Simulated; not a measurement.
# HgIrRu: from a guess to a relaxed structure, part 2 of 3

The task: take a trial cell of HgIrRu to zero force and stress.

DFT PBE, scalar-relativistic, plane waves, PAW. The steps go on from the part before.

### Step 3. Rough relaxation on the coarse mesh

input.yaml

```yaml
crystal:
  lattice:
    - [3.4693325, 0.0, 0.0]
    - [0.0, 3.4693325, 0.0]
    - [0.0, 0.0, 4.39456228]
  atoms:
    - { symbol: Hg, position: [0.5, 0.5, 0.0] }
    - { symbol: Ru, position: [0.0, 0.0, 0.0] }
    - { symbol: Ir, position: [0.0, 0.0, 0.5] }
basis:
  ecutwfc: 420
kpoints:
  mp_grid: { grid: [6, 6, 4] }
hamiltonian:
  xc: pbe
scf:
  occupations: { method: gaussian, width: 0.1 }
  lower_state_search: "off"
output:
  forces: true
  stress: true
  eigenvalues: true
relax:
  adjacent_minimum: "off"
  f_tol: 0.04
  max_steps: 70
  cell: { stress_tol: 0.4 }
```

Launch:

```sh
$ dft run input.yaml --threads 1 --pin off --max-ram 2560MiB --backend cpu --events-out ev --progress --plain --runs-dir out
```

Output:

```text
Warning: RAYON_NUM_THREADS=1 ignored (pool sized by the plan → 1); use --threads N
Engine: dft, aarch64-unknown-linux-gnu
Pseudopotentials: kind: paw
Pseudopotential: Hg, paw, valence charge 20, recommended cutoff 420 eV (normal), Hg.paw
Pseudopotential: Ru, paw, valence charge 16, recommended cutoff 420 eV (normal), Ru.paw
Pseudopotential: Ir, paw, valence charge 17, recommended cutoff 420 eV (normal), Ir.paw
Functional definition: PBE
  parameter kappa = 0.804
  parameter beta = 0.06672455060314922
  exchange = pbe_x(kappa = kappa, mu = beta*pi^2/3)
  correlation = pbe_c(beta = beta)
Crystal: 3 atoms, lattice volume = 52.894 Å³
Basis set: ecut = 420 eV, 1027 PW (Γ), exchange–correlation on 48×48×60 points (8 copies of the dense FFT grid, shifted against one another)
Bands: 32, of which v1, the nominal top of the filled ones, is band 27 counted from 1 (26 counted from 0)
Symmetry: 16 space group operations
Space group: P4/mmm (ITA 123), of the structure as read, at distance tolerance 3.8e-5 Å
k-points: 30 of 144
Non-local potential: Hg, projectors of the file, l = 0: 3, l = 1: 2, l = 2: 2, l = 3: 1
Non-local potential: Ru, projectors of the file, l = 0: 3, l = 1: 2, l = 2: 2, l = 3: 1
Non-local potential: Ir, projectors of the file, l = 0: 3, l = 1: 2, l = 2: 2, l = 3: 1
PAW form: soft (Blöchl's): semilocal exchange-correlation on the pseudo side does not see the compensation charge
PAW one-centre angular grid: Hg, 590 points (default); XC on 64 Gauss nodes
PAW one-centre angular grid: Ru, 590 points (default); XC on 64 Gauss nodes
PAW one-centre angular grid: Ir, 590 points (default); XC on 64 Gauss nodes
Initial density: superposition of atomic densities (neutral atoms: chi_scale 0, normalization atom), corrected by the library's trained network
Initial wavefunctions: pseudopotential atomic-orbital guess
Functional: x = pbe(κ = 0.804, μ = 0.2195149727645171), c = pbe(β = 0.06672455060314922)
SCF iter   1: F=—  HF=-31621.389513 eV  |F-HF|=—  |Δ(HF+E_count)|=         —  Δρ=1.83e-2  dr2=9.16e-2  ethr=1.77e-3  ⟨swp⟩=5.6  Hψ=3541  notcnv=0
preconditioner: auto → Kerker (q_TF=auto, 2.729 Å⁻¹)  [metal: Δε(μ)=0.036 eV  Ē_g=8.401 eV  σ=0.100 eV  W_gap=0.20  n_scr=18 (ndim 8)  ℏωp=27.5 eV  f_vac=0.005  D(μ)=2.73/eV (n_scr^D=28)]
SCF iter   2: F=—  HF=-31621.368999 eV  |F-HF|=—  |Δ(HF+E_count)|=   2.05e-2  Δρ=9.76e-3  dr2=2.74e-2  ethr=1.73e-4  ⟨swp⟩=1.1  Hψ=1202  notcnv=0
SCF iter   3: F=—  HF=-31621.361105 eV  |F-HF|=—  |Δ(HF+E_count)|=   7.89e-3  Δρ=1.11e-3  dr2=4.75e-4  ethr=5.18e-5  ⟨swp⟩=2.1  Hψ=1465  notcnv=0  defer=1
SCF iter   4: F=—  HF=-31621.361015 eV  |F-HF|=—  |Δ(HF+E_count)|=   9.03e-5  Δρ=2.60e-4  dr2=6.51e-5  ethr=8.96e-7  ⟨swp⟩=2.0  Hψ=1686  notcnv=0  defer=1
SCF iter   5: F=—  HF=-31621.361028 eV  |F-HF|=—  |Δ(HF+E_count)|=   1.33e-5  Δρ=8.24e-5  dr2=6.97e-6  ethr=1.23e-7  ⟨swp⟩=1.2  Hψ=941  notcnv=0  defer=1
SCF iter   6: F=—  HF=-31621.361027 eV  |F-HF|=—  |Δ(HF+E_count)|=   9.59e-7  Δρ=2.88e-5  dr2=5.32e-7  ethr=1.32e-8  ⟨swp⟩=2.0  Hψ=1204  notcnv=0  defer=1
SCF iter   7: F=-31621.361027 eV  HF=-31621.361027 eV  |F-HF|=9.80e-9  |Δ(HF+E_count)|=   1.62e-7  Δρ=7.73e-6  dr2=4.79e-8  ethr=1.89e-10  ⟨swp⟩=7.2  Hψ=3862  notcnv=0
SCF 1 converged in 7 iterations: F = -31621.361027 eV  dr2 = 4.79e-8
relax step   1: F+E_penalty+E_count = -31621.36102706 eV  Δ(F+E_penalty+E_count) = +0.000e0 eV  max|allowed force component| = 1.793e-28 eV/Å  Δτ_max = 0.0000 Å  P = +44.669 GPa  Ω = 52.894 Å³  (7 SCF iters, dr2 threshold 1.00e-7 eV, accepted)
Crystal: 3 atoms, lattice volume = 60.859 Å³
Basis set: ecut = 420 eV, 1199 PW (Γ), exchange–correlation on 48×48×60 points (8 copies of the dense FFT grid, shifted against one another)
Initial density: handed on by an earlier stage of this run
Initial wavefunctions: those handed on with the density
iter 1 solved again at ethr=1.25e-4 eV; its pass at ethr=3.10e-3 eV (dr2=6.62e-2 eV) is discarded
SCF iter   1: F=—  HF=-31622.655347 eV  |F-HF|=—  |Δ(HF+E_count)|=         —  Δρ=8.60e-3  dr2=6.67e-2  ethr=1.25e-4  ⟨swp⟩=2.0  Hψ=4414  notcnv=0
preconditioner: auto → LDOS  [metal: Δε(μ)=0.055 eV  Ē_g=7.515 eV  σ=0.100 eV  W_gap=0.29  n_scr=18 (ndim 8)  ℏωp=25.6 eV  f_vac=0.018  D(μ)=4.31/eV (n_scr^D=40)  β→1.0]
SCF iter   2: F=—  HF=-31622.642645 eV  |F-HF|=—  |Δ(HF+E_count)|=   1.27e-2  Δρ=2.49e-3  dr2=2.62e-3  ethr=1.25e-4  ⟨swp⟩=2.0  Hψ=1496  notcnv=0
SCF iter   3: F=—  HF=-31622.642411 eV  |F-HF|=—  |Δ(HF+E_count)|=   2.34e-4  Δρ=1.20e-3  dr2=8.32e-4  ethr=4.94e-6  ⟨swp⟩=2.0  Hψ=1827  notcnv=0
SCF iter   4: F=—  HF=-31622.642185 eV  |F-HF|=—  |Δ(HF+E_count)|=   2.26e-4  Δρ=2.29e-4  dr2=2.37e-5  ethr=1.57e-6  ⟨swp⟩=2.1  Hψ=1584  notcnv=0
SCF iter   5: F=—  HF=-31622.642078 eV  |F-HF|=—  |Δ(HF+E_count)|=   1.08e-4  Δρ=6.86e-5  dr2=2.00e-6  ethr=4.47e-8  ⟨swp⟩=2.0  Hψ=1650  notcnv=0
SCF iter   6: F=-31622.642077 eV  HF=-31622.642077 eV  |F-HF|=1.38e-10  |Δ(HF+E_count)|=   1.23e-7  Δρ=1.13e-5  dr2=5.06e-8  ethr=5.66e-10  ⟨swp⟩=6.3  Hψ=4040  notcnv=0
SCF 2 converged in 6 iterations: F = -31622.642077 eV  dr2 = 5.06e-8
relax step   2: F+E_penalty+E_count = -31622.64207746 eV  Δ(F+E_penalty+E_count) = -1.281e0 eV  max|allowed force component| = 8.677e-30 eV/Å  Δτ_max = 0.0000 Å  P = +11.221 GPa  Ω = 60.859 Å³  energy of the carried Pulay correction = -3.883e-3 eV  (6 SCF iters, dr2 threshold 3.00e-7 eV, accepted)
Crystal: 3 atoms, lattice volume = 64.298 Å³
Basis set: ecut = 420 eV, 1239 PW (Γ), exchange–correlation on 48×48×60 points (8 copies of the dense FFT grid, shifted against one another)
iter 1 solved again at ethr=1.18e-5 eV; its pass at ethr=3.10e-3 eV (dr2=6.24e-3 eV) is discarded
SCF iter   1: F=—  HF=-31622.803319 eV  |F-HF|=—  |Δ(HF+E_count)|=         —  Δρ=3.28e-3  dr2=6.38e-3  ethr=1.18e-5  ⟨swp⟩=2.2  Hψ=5070  notcnv=0
preconditioner: auto → LDOS  [metal: Δε(μ)=0.013 eV  Ē_g=7.143 eV  σ=0.100 eV  W_gap=0.07  n_scr=18 (ndim 8)  ℏωp=24.9 eV  f_vac=0.021  D(μ)=4.53/eV (n_scr^D=40)  β→1.0]
SCF iter   2: F=—  HF=-31622.802167 eV  |F-HF|=—  |Δ(HF+E_count)|=   1.15e-3  Δρ=1.53e-3  dr2=9.68e-4  ethr=1.18e-5  ⟨swp⟩=2.0  Hψ=1391  notcnv=0
SCF iter   3: F=—  HF=-31622.801973 eV  |F-HF|=—  |Δ(HF+E_count)|=   1.94e-4  Δρ=5.69e-4  dr2=1.88e-4  ethr=1.83e-6  ⟨swp⟩=2.0  Hψ=1758  notcnv=0
SCF iter   4: F=—  HF=-31622.801751 eV  |F-HF|=—  |Δ(HF+E_count)|=   2.22e-4  Δρ=1.75e-4  dr2=2.04e-5  ethr=3.55e-7  ⟨swp⟩=2.3  Hψ=1379  notcnv=0
SCF iter   5: F=—  HF=-31622.801746 eV  |F-HF|=—  |Δ(HF+E_count)|=   5.64e-6  Δρ=3.40e-5  dr2=7.35e-7  ethr=3.85e-8  ⟨swp⟩=2.3  Hψ=1403  notcnv=0
SCF iter   6: F=-31622.801746 eV  HF=-31622.801746 eV  |F-HF|=1.81e-8  |Δ(HF+E_count)|=   1.96e-7  Δρ=5.59e-6  dr2=2.41e-8  ethr=5.66e-10  ⟨swp⟩=5.0  Hψ=3650  notcnv=0
SCF 3 converged in 6 iterations: F = -31622.801746 eV  dr2 = 2.41e-8
relax step   3: F+E_penalty+E_count = -31622.80174559 eV  Δ(F+E_penalty+E_count) = -1.597e-1 eV  max|allowed force component| = 1.762e-29 eV/Å  Δτ_max = 0.0000 Å  P = +3.325 GPa  Ω = 64.298 Å³  energy of the carried Pulay correction = -5.326e-3 eV  (6 SCF iters, dr2 threshold 3.00e-7 eV, accepted)
Crystal: 3 atoms, lattice volume = 66.545 Å³
Basis set: ecut = 420 eV, 1303 PW (Γ), exchange–correlation on 48×48×60 points (8 copies of the dense FFT grid, shifted against one another)
iter 1 solved again at ethr=8.08e-6 eV; its pass at ethr=3.10e-3 eV (dr2=4.28e-3 eV) is discarded
SCF iter   1: F=—  HF=-31622.828387 eV  |F-HF|=—  |Δ(HF+E_count)|=         —  Δρ=2.90e-3  dr2=4.34e-3  ethr=8.08e-6  ⟨swp⟩=2.0  Hψ=4996  notcnv=0
preconditioner: auto → LDOS  [metal: Δε(μ)=0.023 eV  Ē_g=6.924 eV  σ=0.100 eV  W_gap=0.13  n_scr=18 (ndim 8)  ℏωp=24.5 eV  f_vac=0.024  D(μ)=4.46/eV (n_scr^D=40)  β→1.0]
SCF iter   2: F=—  HF=-31622.827818 eV  |F-HF|=—  |Δ(HF+E_count)|=   5.69e-4  Δρ=1.45e-3  dr2=9.91e-4  ethr=8.08e-6  ⟨swp⟩=2.0  Hψ=1414  notcnv=0
SCF iter   3: F=—  HF=-31622.827610 eV  |F-HF|=—  |Δ(HF+E_count)|=   2.08e-4  Δρ=4.14e-4  dr2=1.49e-4  ethr=1.87e-6  ⟨swp⟩=2.0  Hψ=1668  notcnv=0
SCF iter   4: F=—  HF=-31622.827385 eV  |F-HF|=—  |Δ(HF+E_count)|=   2.24e-4  Δρ=1.10e-4  dr2=1.38e-5  ethr=2.81e-7  ⟨swp⟩=2.0  Hψ=1128  notcnv=0
SCF iter   5: F=-31622.827384 eV  HF=-31622.827384 eV  |F-HF|=1.22e-7  |Δ(HF+E_count)|=   1.23e-6  Δρ=2.07e-5  dr2=1.79e-7  ethr=5.66e-10  ⟨swp⟩=3.6  Hψ=3816  notcnv=0
SCF 4 converged in 5 iterations: F = -31622.827384 eV  dr2 = 1.79e-7
relax step   4: F+E_penalty+E_count = -31622.82738413 eV  Δ(F+E_penalty+E_count) = -2.564e-2 eV  max|allowed force component| = 8.940e-30 eV/Å  Δτ_max = 0.0000 Å  P = -0.107 GPa  Ω = 66.545 Å³  energy of the carried Pulay correction = -6.142e-3 eV  (5 SCF iters, dr2 threshold 3.00e-7 eV, accepted)
Crystal: 3 atoms, lattice volume = 66.393 Å³
Basis set: ecut = 420 eV, 1279 PW (Γ), exchange–correlation on 48×48×60 points (8 copies of the dense FFT grid, shifted against one another)
iter 1 solved again at ethr=6.07e-7 eV; its pass at ethr=3.10e-3 eV (dr2=3.22e-4 eV) is discarded
SCF iter   1: F=—  HF=-31622.828173 eV  |F-HF|=—  |Δ(HF+E_count)|=         —  Δρ=5.01e-4  dr2=2.43e-4  ethr=6.07e-7  ⟨swp⟩=2.1  Hψ=4065  notcnv=0
preconditioner: auto → LDOS  [metal: Δε(μ)=0.036 eV  Ē_g=6.951 eV  σ=0.100 eV  W_gap=0.20  n_scr=18 (ndim 8)  ℏωp=24.5 eV  f_vac=0.024  D(μ)=4.53/eV (n_scr^D=40)  β→1.0]
SCF iter   2: F=—  HF=-31622.827960 eV  |F-HF|=—  |Δ(HF+E_count)|=   2.14e-4  Δρ=2.09e-4  dr2=2.40e-5  ethr=4.59e-7  ⟨swp⟩=2.1  Hψ=1381  notcnv=0
SCF iter   3: F=—  HF=-31622.827958 eV  |F-HF|=—  |Δ(HF+E_count)|=   1.81e-6  Δρ=1.21e-4  dr2=9.45e-6  ethr=4.53e-8  ⟨swp⟩=2.0  Hψ=1691  notcnv=0
SCF iter   4: F=-31622.827955 eV  HF=-31622.827956 eV  |F-HF|=9.81e-8  |Δ(HF+E_count)|=   2.22e-6  Δρ=1.48e-5  dr2=1.38e-7  ethr=5.66e-10  ⟨swp⟩=3.1  Hψ=4006  notcnv=0
SCF 5 converged in 4 iterations: F = -31622.827955 eV  dr2 = 1.38e-7
relax step   5: F+E_penalty+E_count = -31622.82795548 eV  Δ(F+E_penalty+E_count) = -5.714e-4 eV  max|allowed force component| = 1.762e-29 eV/Å  Δτ_max = 0.0000 Å  P = -0.029 GPa  Ω = 66.393 Å³  energy of the carried Pulay correction = -6.105e-3 eV  (4 SCF iters, dr2 threshold 3.00e-7 eV, accepted)
Basis set: ecut = 420 eV, 1279 PW (Γ), exchange–correlation on 54×54×64 points (8 copies of the dense FFT grid, shifted against one another)
Initial wavefunctions: pseudopotential atomic-orbital guess (no wavefunctions were taken with the density)
iter 1 solved again at ethr=3.34e-7 eV; its pass at ethr=3.10e-3 eV (dr2=1.77e-4 eV) is discarded
SCF iter   1: F=—  HF=-31622.836426 eV  |F-HF|=—  |Δ(HF+E_count)|=         —  Δρ=1.27e-3  dr2=6.93e-5  ethr=3.34e-7  ⟨swp⟩=3.1  Hψ=5855  notcnv=0
preconditioner: auto → LDOS  [metal: Δε(μ)=0.034 eV  Ē_g=6.952 eV  σ=0.100 eV  W_gap=0.19  n_scr=18 (ndim 8)  ℏωp=24.5 eV  f_vac=0.022  D(μ)=4.53/eV (n_scr^D=40)  β→1.0]
SCF iter   2: F=—  HF=-31622.841199 eV  |F-HF|=—  |Δ(HF+E_count)|=   4.77e-3  Δρ=2.24e-4  dr2=2.97e-5  ethr=1.31e-7  ⟨swp⟩=2.0  Hψ=1729  notcnv=0
SCF iter   3: F=—  HF=-31622.841184 eV  |F-HF|=—  |Δ(HF+E_count)|=   1.45e-5  Δρ=5.80e-5  dr2=1.12e-6  ethr=5.61e-8  ⟨swp⟩=2.0  Hψ=1489  notcnv=0
SCF iter   4: F=—  HF=-31622.841176 eV  |F-HF|=—  |Δ(HF+E_count)|=   8.44e-6  Δρ=1.57e-5  dr2=1.76e-7  ethr=2.12e-9  ⟨swp⟩=2.0  Hψ=1672  notcnv=0
SCF iter   5: F=—  HF=-31622.841176 eV  |F-HF|=—  |Δ(HF+E_count)|=   1.54e-8  Δρ=4.40e-6  dr2=1.58e-8  ethr=3.32e-10  ⟨swp⟩=2.1  Hψ=1401  notcnv=0
SCF iter   6: F=-31622.841176 eV  HF=-31622.841176 eV  |F-HF|=3.71e-10  |Δ(HF+E_count)|=   2.18e-9  Δρ=8.10e-7  dr2=6.53e-10  ethr=3.62e-12  ⟨swp⟩=3.1  Hψ=3584  notcnv=0
SCF 6 converged in 6 iterations: F = -31622.841176 eV  dr2 = 6.53e-10
relax step   6: F+E_penalty+E_count = -31622.84117568 eV  Δ(F+E_penalty+E_count) = -1.322e-2 eV  max|allowed force component| = 1.551e-29 eV/Å  Δτ_max = 0.0000 Å  P = +0.406 GPa  Ω = 66.393 Å³  stress off target by 5.51e-1 GPa  SCF on the basis re-selected at this cell (its energy is not comparable with the rows above)  (6 SCF iters)
basis re-selected at this cell: Δ(F+E_penalty+E_count) = -1.322e-2 eV, ΔP = +0.435 GPa vs the last step (what re-selecting the basis moved, of the pressure what is left beyond the Pulay correction that the steps carried, after the strain that the cell walked since its last selection, with what the two solves' SCF thresholds leave and, on support functions, any second-order correction that the steps lacked; it is no measure of the basis error at this ecutwfc). The dense FFT grid was sized anew with the basis: this SCF ran on 27×27×32 points, the steps before it on 24×24×30, so part of this shift can come from that change (see relax.cell in the input reference). This SCF's stress stands 5.51e-1 GPa from its target on what of the cell is left free (relax.cell.stress_tol is 4.00e-1 GPa) and its largest allowed force component is 1.55e-29 eV/Å (relax.f_tol is 4.00e-2 eV/Å): not within both, so this SCF does not close the relaxation
Crystal: 3 atoms, lattice volume = 66.676 Å³
Basis set: ecut = 420 eV, 1303 PW (Γ), exchange–correlation on 54×54×64 points (8 copies of the dense FFT grid, shifted against one another)
iter 1 solved again at ethr=1.29e-7 eV; its pass at ethr=3.10e-3 eV (dr2=6.82e-5 eV) is discarded
SCF iter   1: F=—  HF=-31622.841656 eV  |F-HF|=—  |Δ(HF+E_count)|=         —  Δρ=3.35e-4  dr2=5.80e-5  ethr=1.29e-7  ⟨swp⟩=3.6  Hψ=4650  notcnv=0
preconditioner: auto → LDOS  [metal: Δε(μ)=0.015 eV  Ē_g=6.898 eV  σ=0.100 eV  W_gap=0.08  n_scr=18 (ndim 8)  ℏωp=24.5 eV  f_vac=0.023  D(μ)=4.51/eV (n_scr^D=40)  β→1.0]
SCF iter   2: F=—  HF=-31622.841653 eV  |F-HF|=—  |Δ(HF+E_count)|=   3.09e-6  Δρ=1.84e-4  dr2=1.77e-5  ethr=1.09e-7  ⟨swp⟩=2.0  Hψ=1670  notcnv=0
SCF iter   3: F=—  HF=-31622.841649 eV  |F-HF|=—  |Δ(HF+E_count)|=   3.86e-6  Δρ=4.45e-5  dr2=1.84e-6  ethr=3.33e-8  ⟨swp⟩=2.0  Hψ=1667  notcnv=0
SCF iter   4: F=-31622.841649 eV  HF=-31622.841649 eV  |F-HF|=1.64e-7  |Δ(HF+E_count)|=   3.12e-7  Δρ=1.22e-5  dr2=1.88e-7  ethr=5.66e-10  ⟨swp⟩=3.0  Hψ=3579  notcnv=0
SCF 7 converged in 4 iterations: F = -31622.841649 eV  dr2 = 1.88e-7
relax step   7: F+E_penalty+E_count = -31622.84164853 eV  Δ(F+E_penalty+E_count) = -4.728e-4 eV  max|allowed force component| = 2.321e-30 eV/Å  Δτ_max = 0.0000 Å  P = +0.056 GPa  Ω = 66.676 Å³  energy of the carried Pulay correction = -8.212e-5 eV  (4 SCF iters, dr2 threshold 3.00e-7 eV, accepted)
iter 1 solved again at ethr=2.01e-7 eV; its pass at ethr=3.10e-3 eV (dr2=1.07e-4 eV) is discarded
SCF iter   1: F=—  HF=-31622.841587 eV  |F-HF|=—  |Δ(HF+E_count)|=         —  Δρ=1.42e-4  dr2=4.78e-7  ethr=2.01e-7  ⟨swp⟩=3.0  Hψ=6085  notcnv=0
preconditioner: auto → LDOS  [metal: Δε(μ)=0.014 eV  Ē_g=6.896 eV  σ=0.100 eV  W_gap=0.08  n_scr=18 (ndim 8)  ℏωp=24.5 eV  f_vac=0.023  D(μ)=4.51/eV (n_scr^D=40)  β→1.0]
SCF iter   2: F=—  HF=-31622.841735 eV  |F-HF|=—  |Δ(HF+E_count)|=   1.49e-4  Δρ=4.32e-6  dr2=1.04e-8  ethr=9.03e-10  ⟨swp⟩=2.0  Hψ=1497  notcnv=0
SCF iter   3: F=—  HF=-31622.841735 eV  |F-HF|=—  |Δ(HF+E_count)|=   1.61e-9  Δρ=2.70e-6  dr2=4.65e-9  ethr=3.62e-12  ⟨swp⟩=6.3  Hψ=4001  notcnv=0
SCF iter   4: F=-31622.841735 eV  HF=-31622.841735 eV  |F-HF|=2.07e-9  |Δ(HF+E_count)|=   2.95e-9  Δρ=6.91e-7  dr2=1.66e-10  ethr=3.62e-12  ⟨swp⟩=2.8  Hψ=3423  notcnv=0
SCF 8 converged in 4 iterations: F = -31622.841735 eV  dr2 = 1.66e-10
relax step   8: F+E_penalty+E_count = -31622.84173527 eV  Δ(F+E_penalty+E_count) = -8.674e-5 eV  max|allowed force component| = 1.032e-29 eV/Å  Δτ_max = 0.0000 Å  P = +0.052 GPa  Ω = 66.676 Å³  stress off target by 6.47e-2 GPa  SCF on the basis re-selected at this cell (its energy is not comparable with the rows above)  (4 SCF iters)
basis re-selected at this cell: Δ(F+E_penalty+E_count) = -8.674e-5 eV, ΔP = -0.004 GPa vs the last step (what re-selecting the basis moved, of the pressure what is left beyond the Pulay correction that the steps carried, after the strain that the cell walked since its last selection, with what the two solves' SCF thresholds leave and, on support functions, any second-order correction that the steps lacked; it is no measure of the basis error at this ecutwfc). This SCF's stress stands 6.47e-2 GPa from its target on what of the cell is left free (relax.cell.stress_tol is 4.00e-1 GPa) and its largest allowed force component is 1.03e-29 eV/Å (relax.f_tol is 4.00e-2 eV/Å): within both
SCF converged after 4 iterations
Free energy (F): -31622.841735 eV
Harris-Foulkes:  -31622.841735 eV  (|F-HF|=2.07e-9)
Internal energy: -31622.819163 eV  (E = F + TS)
E sigma→0 (E₀):  -31622.830449 eV
Entropy (-TS):   -0.022572 eV (-7.524 meV/atom)
Fermi energy:    13.843824 eV
--- Per-component energies (eV) ---
  E_band       = -857.202214
  E_kinetic    = 1739.811726
  E_local      = -6553.429795  (includes V_loc(G=0)·N_el)
  E_nonlocal   = 493.577168
  E_hartree    = 2578.147818
  E_xc         = -674.696155
  E_vxc        = -795.730238  (∫ρ·V_xc dr)
  E_paw        = -22630.333587  (= ΣΔE_a)
  E_vpaw       = -897.727589  (= ΣTr[D̂ρ^β])
  E_aug_tail   = 0.000769  (compensation charges beyond the density's cutoff)
  E_ewald      = -6575.897109
  E_smearing   = -0.022572  (= −TS)
  E_closure    = -0.000000  (closes the sum)
  Σ components = -31622.841735   (vs F -31622.841735, Δ=0.00e0)
--- Forces (eV/Å), atoms counted from 1 ---
  atom   1  Hg    -0.00000000    -0.00000000     0.00000000
  atom   2  Ru    -0.00000000     0.00000000     0.00000000
  atom   3  Ir    -0.00000000    -0.00000000     0.00000000
  max |Σ_I F_I| component: 1.64e-29 eV/Å
--- Stress (GPa, compression-positive) ---
        0.064693       0.000000      -0.000000
        0.000000       0.064693       0.000000
       -0.000000       0.000000       0.025797
  P = ⅓ Tr σ = 0.0517 GPa (0.517 kbar)
--- Band table (eV; the first three rows and the last of 30) ---
  k-point 0: bands = ["-100.5332", "-77.7277", "-58.6431", "-49.0263", "-49.0263", "-48.8794", "-35.4930", "-34.2572", "-34.2572", "-29.0450", "-28.4325", "-28.4325", "6.2434", "6.5594", "6.6131", "7.1758", "7.5002", "7.5002", "8.3610", "10.2448", "10.2448", "12.0580", "13.1085", "13.2573", "13.5847", "14.6038", "15.2882", "15.4779", "15.4779", "18.4002", "18.4002", "20.2476"]
  k-point 1: bands = ["-100.5332", "-77.7276", "-58.6447", "-49.0263", "-49.0263", "-48.8794", "-35.4357", "-34.2565", "-34.2565", "-29.1405", "-28.4343", "-28.4343", "6.4121", "6.5663", "6.6304", "7.5505", "7.5505", "7.7854", "9.0663", "10.6916", "10.6916", "11.6620", "12.1364", "13.2875", "13.3950", "14.1015", "14.1015", "14.5271", "14.7436", "19.5026", "19.5026", "20.8185"]
  k-point 2: bands = ["-100.5332", "-77.7275", "-58.6464", "-49.0263", "-49.0263", "-48.8794", "-35.3767", "-34.2558", "-34.2558", "-29.2373", "-28.4361", "-28.4361", "6.5104", "6.5733", "6.6479", "7.5948", "7.5948", "8.6740", "10.1694", "11.5220", "11.8224", "11.8224", "11.9223", "12.2430", "12.3421", "12.3421", "13.1803", "13.3214", "14.4472", "20.5339", "20.5339", "22.2869"]
  k-point 29: bands = ["-100.5332", "-77.7273", "-58.6456", "-49.0282", "-49.0282", "-48.8792", "-35.3758", "-34.2618", "-34.2618", "-29.2357", "-28.4461", "-28.4461", "6.6139", "7.2528", "7.2528", "7.4151", "7.8478", "9.7861", "11.0251", "11.0251", "11.5807", "11.9901", "12.0555", "12.1317", "12.1317", "13.4433", "13.6699", "15.1073", "16.3242", "16.3242", "17.4643", "18.1443"]
--- Relaxed structure (6 steps of the walk, 6 accepted, 2 SCFs on fresh bases) ---
  F+E_penalty+E_count = -31622.84173527 eV   max|allowed force component| = 1.032e-29 eV/Å   (the final SCF, on the basis selected at the relaxed cell)
  cell:  # Å, volume = 66.6756 Å³
    - [3.7876263791536426, 1.2459921109752918e-33, 3.0928621482219085e-33]
    - [1.2459921109752918e-33, 3.7876263791536426, -1.4351159135340416e-33]
    - [3.91758726095738e-33, -1.8178442859093038e-33, 4.647643704018099]
  atoms:
    - { symbol: Hg, position: [0.5, 0.5, 3.268636689315081e-34] }
    - { symbol: Ru, position: [-6.819856641976807e-35, -1.3501653652939563e-33, -2.6751691339925108e-34] }
    - { symbol: Ir, position: [3.5270260184977032e-34, -4.060109672282324e-34, 0.49999999999999994] }
```

It took 23 s on 1 thread of Arm Neoverse V1, shared host; peak memory 0.39 GiB.

The steps of the relaxation:

| step | E - E(step 1) (eV/cell) | largest force component (eV/Å) | pressure (GPa) | volume (Å³) |
| --- | --- | --- | --- | --- |
| 1 | 0.0000 | 0.0000 | 44.67 | 52.89 |
| 2 | -1.2811 | 0.0000 | 11.22 | 60.86 |
| 3 | -1.4407 | 0.0000 | 3.32 | 64.30 |
| 4 | -1.4664 | 0.0000 | -0.11 | 66.54 |
| 5 | -1.4669 | 0.0000 | -0.03 | 66.39 |
| 6 | -1.4801 | 0.0000 | 0.41 | 66.39 |
| 7 | -1.4806 | 0.0000 | 0.06 | 66.68 |
| 8 | -1.4807 | 0.0000 | 0.05 | 66.68 |

Step 1 is the start. Steps 6, 8 each repeat the geometry before them on a plane-wave basis chosen anew, so the energy can jump there without any move.

|  | before | after | change |
| --- | --- | --- | --- |
| a (Å) | 3.469 | 3.788 | +9.2 % |
| b (Å) | 3.469 | 3.788 | +9.2 % |
| c (Å) | 4.395 | 4.648 | +5.8 % |
| volume (Å³/atom) | 17.63 | 22.23 | +26.1 % |
| shortest distance (Å) | 2.197 | 2.324 | +5.8 % |
| space group (0.01 Å) | P4/mmm | P4/mmm | same |

Forces and stress were held to the start's 16 operations: a distortion of lower symmetry was not tested.

(Continued in part 3 of 3.)
